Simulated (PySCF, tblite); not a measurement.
# C₄H₉BrFSi radical: geometry, infrared bands and EPR parameters

What infrared bands and EPR parameters should C₄H₉BrFSi radical (`C[Si](CBr)CCF`) show?

The runs use tblite 0.8.0 and PySCF 2.14.0, with density-fitted response routines of our own; the level of theory stands in each step. All values are computed, except where a source is named. Atoms are numbered from 0 throughout.

**1. The starting structure**

16 atoms, charge 0, multiplicity 2; geometry from: force field or distance geometry start.

Bonds of the start (Å): C0–Si1 1.84, Si1–C2 1.84, C2–Br3 1.94, Si1–C4 1.88, C4–C5 1.53, C5–F6 1.36, C0–H7 1.09, C0–H8 1.10, C0–H9 1.08, C2–H10 1.10, C2–H11 1.09, C4–H12 1.09, C4–H13 1.09, C5–H14 1.09, C5–H15 1.09.

**2. Relaxing the molecule with GFN2-xTB**

What the job is given:

```
{"job": {"kind": "relax", "xc": "GFN2-xTB", "basis": "xTB"}, "charge": 0, "multiplicity": 2}
C      0.681700     1.897200     0.304500
Si     0.647300     0.096200     0.690300
C      1.701100    -0.918300    -0.426600
Br     3.572100    -0.548900    -0.071500
C     -1.103100    -0.565900     0.818000
C     -1.868900    -0.591400    -0.507300
F     -1.267600    -1.478200    -1.346900
H      0.299200     2.093100    -0.699100
H      0.054600     2.459100     1.008500
H      1.682600     2.306900     0.365900
H      1.531500    -0.680800    -1.487200
H      1.556100    -1.993200    -0.283100
H     -1.059300    -1.581400     1.221800
H     -1.651700     0.044700     1.530200
H     -2.897100    -0.915700    -0.345000
H     -1.886100     0.385700    -0.988600
```

Run with:

```sh
$ OMP_NUM_THREADS=1 python probes_run.py task.json out
```

This one command runs all jobs of the session in turn.

**Question.** This job is followed by: GFN2-xTB harmonic vibrations, gas phase; UKS B3LYP, def2-TZVP-core on Br, pcH-1 on C F H Si, non-relativistic, mean-field spin-orbit, GIAO. Predict these results of the whole session: strongest single infrared mode (GFN2-xTB); zero-point energy (GFN2-xTB); g(iso) (B3LYP); ⟨S²⟩; largest a(iso) (averaged by class); surface potential, least and greatest.

**Answer**, as computed:

```
                                 quantity                    value
strongest single infrared mode (GFN2-xTB)     834 cm⁻¹, 124 km/mol
             zero-point energy (GFN2-xTB)            76.0 kcal/mol
                           g(iso) (B3LYP)                  2.00163
                                     ⟨S²⟩       0.751 (exact 0.75)
       largest a(iso) (averaged by class)  29Si on Si1, -534.1 MHz
    surface potential, least and greatest       -0.83 V and 1.08 V
```

What this shows: Relaxing lowered the energy by 0.200 eV in 110 steps; the close pair that moved most is Si1–C2, from 1.840 to 1.923 Å. No mode is imaginary among the 42: a minimum at this level. The strongest single mode, at 834 cm⁻¹, is spread over several atoms, H8, H9, C0 among them. Unscaled tight-binding wavenumbers are off by several per cent, some by more. Its intensities can rank the bands wrongly. Si1 carries the largest spin population, 0.94 e. The isotropic g lies 0.7 ppt below the free-electron value. The hyperfine terms hold no scalar relativity, which the heavier nuclei need.

Wall-clock times with 16 atoms in the input: PySCF, 4.5 min, on one thread of Arm Neoverse V2. The hosts were shared with other jobs, which can slow a run.
